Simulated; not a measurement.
# La⁴⁺ in [Kr] 4d10 5s2 5p4.75 4f0.25: an all-electron calculation

Wanted: eigenvalues, radial structure and energy terms of the lanthanum ion La4+.

The numbers are computed with a radial shooting solver on a logarithmic mesh, Libxc functionals (Dirac Kohn-Sham, RPBE, spin-unpolarised, spherical densities, finite nucleus; open shells are shared between the two j in proportion to 2j + 1), except any that are marked as measured or tabulated.

## (1) The system

- element: lanthanum (Z = 57)
- charge: +4
- electrons: 53
- configuration: [Kr] 4d10 5s2 5p4.75 4f0.25
- nuclear rms radius: 4.855 fm

In the logs a row gives level, spin channel, occupation and eigenvalue; Etot, Ekin, Encl (electron-nucleus), Eh (Hartree) and Exc are energies, all in hartree; err is the last residual, it the number of iterations.

## (2) The run

Settings of this run:

```text
Z 57
configuration [Kr] 4d10 5s2 5p4.75 4f0.25
relativity Dirac
functional rpbe,pbe
spin unpolarised
j_filling average
nucleus finite rms 4.855 fm
c 137.035999084
```

On the command line:

```bash
$ python run_ks.py task.json out
```

All runs below come from this command, one after another.

The log of the run:

```text
1s1/2   1   2.0000       -1424.21148448
2s1/2   1   2.0000        -227.77695086
2p1/2   1   2.0000        -214.88305707
2p3/2   1   4.0000        -199.70181672
3s1/2   1   2.0000         -49.77200589
3p1/2   1   2.0000         -44.33810392
3p3/2   1   4.0000         -41.37806240
3d3/2   1   4.0000         -31.86887708
3d5/2   1   6.0000         -31.23550662
4s1/2   1   2.0000         -11.11567601
4p1/2   1   2.0000          -9.11614023
4p3/2   1   4.0000          -8.48773413
4d3/2   1   4.0000          -5.21046665
4d5/2   1   6.0000          -5.10128116
5s1/2   1   2.0000          -2.71660864
5p1/2   1   1.5833          -2.14995138
5p3/2   1   3.1667          -2.04703876
4f5/2   1   0.1071          -1.47516014
4f7/2   1   0.1429          -1.46424358
Etot -8494.172856404555
Ekin 9089.661466362548
Encl -20593.808877540236
Eh 3213.1741396510924
Exc -203.19958487795958
err 7.367630423254348e-09
it 14
```

Wall time 0.13 s (1 thread of Arm Neoverse V2, shared host); peak memory 0.24 GiB.

Residual by iteration: 1.2e+01, 6.6e+00, 4.5e-01, 2.6e-01, 4.6e-02, 4.4e-03, 2.9e-04, 9.6e-05, 5.9e-06, 3.4e-06, 1.2e-06, 1.0e-07, 7.4e-09, 7.4e-09.

## (3) Orbitals and density

Radial moments (bohr):

```
level  occupation  energy (eV)      <r>  outermost maximum (interpolated)  90 % within  nodes
1s1/2           2       -38755  0.02507                            0.0161       0.0452      0
2s1/2           2      -6198.1   0.1070                            0.0911        0.166      1
2p1/2           2      -5847.3  0.08991                            0.0695        0.148      0
2p3/2           4      -5434.2  0.09601                            0.0747        0.156      0
3s1/2           2      -1354.4   0.2848                             0.261        0.419      2
3p1/2           2      -1206.5   0.2746                             0.247        0.413      1
3p3/2           4      -1126.0   0.2866                             0.258        0.430      1
3d3/2           4      -867.20   0.2577                             0.208        0.404      0
3d5/2           6      -849.96   0.2614                             0.211        0.409      0
4s1/2           2      -302.47   0.6542                             0.609        0.940      3
4p1/2           2      -248.06   0.6747                             0.619        0.981      2
4p3/2           4      -230.96   0.7015                             0.643         1.02      2
4d3/2           4      -141.78   0.7616                             0.668         1.14      1
4d5/2           6      -138.81   0.7711                             0.675         1.16      1
5s1/2           2      -73.923    1.521                              1.40         2.16      4
5p1/2     1.58333      -58.503    1.671                              1.52         2.40      3
5p3/2     3.16667      -55.703    1.734                              1.58         2.49      3
4f5/2    0.107143      -40.141    1.078                             0.738         1.82      0
4f7/2    0.142857      -39.844    1.086                             0.742         1.83      0
```

The radial density on a logarithmic grid:

```csv
r (bohr),4πr²ρ (e/bohr)
0.00101,2.671
0.00154,5.365
0.00233,10.45
0.00353,19.41
0.00535,33.62
0.00811,52.40
0.0123,70.01
0.0186,76.00
0.0282,68.67
0.0428,70.78
0.0649,93.42
0.0984,89.56
0.149,71.48
0.226,83.84
0.343,44.76
0.519,32.02
0.787,26.54
1.19,9.379
1.81,4.914
2.74,0.7197
4.16,0.01322
```

Radial Coulomb (F) and exchange (G) integrals, eV:

```
integral        shells   value
      F0  4f7/2, 4f7/2  23.140
      F2  4f7/2, 4f7/2  10.873
      F4  4f7/2, 4f7/2   6.793
      F6  4f7/2, 4f7/2   4.878
      F0  4f7/2, 4f5/2  23.221
      F2  4f7/2, 4f5/2  10.912
      F4  4f7/2, 4f5/2   6.817
      F6  4f7/2, 4f5/2   4.896
      G0  4f7/2, 4f5/2  23.186
      G2  4f7/2, 4f5/2  10.898
```

X-ray form factor f at sin θ/λ (1/Å): 0.05: 52.39, 0.15: 48.15, 0.25: 42.24, 0.4: 34.51, 0.6: 27.21, 1: 18.56, 1.5: 13.48.

## (4) Summary of results

```
                        quantity                   value
                    total energy      -8494.1729 hartree
exchange-correlation share of it                  2.39 %
                            −T/E                  1.0701
          highest occupied level       4f7/2, -39.844 eV
    most extended occupied level  5p3/2, <r> = 1.73 bohr
 radius at density 0.001 e/bohr³               3.36 bohr
    maxima of the radial density                       4
```

What this shows: 5 principal shells are occupied and 4 maxima appear in the radial density; where shells overlap, one shows as a shoulder or not at all. −T/E is 1.070: with relativity the kinetic term as defined here no longer equals −E. This is not the tabulated ground configuration, so its levels and sizes aren't those of the ground state, and no measured value stands beside it.
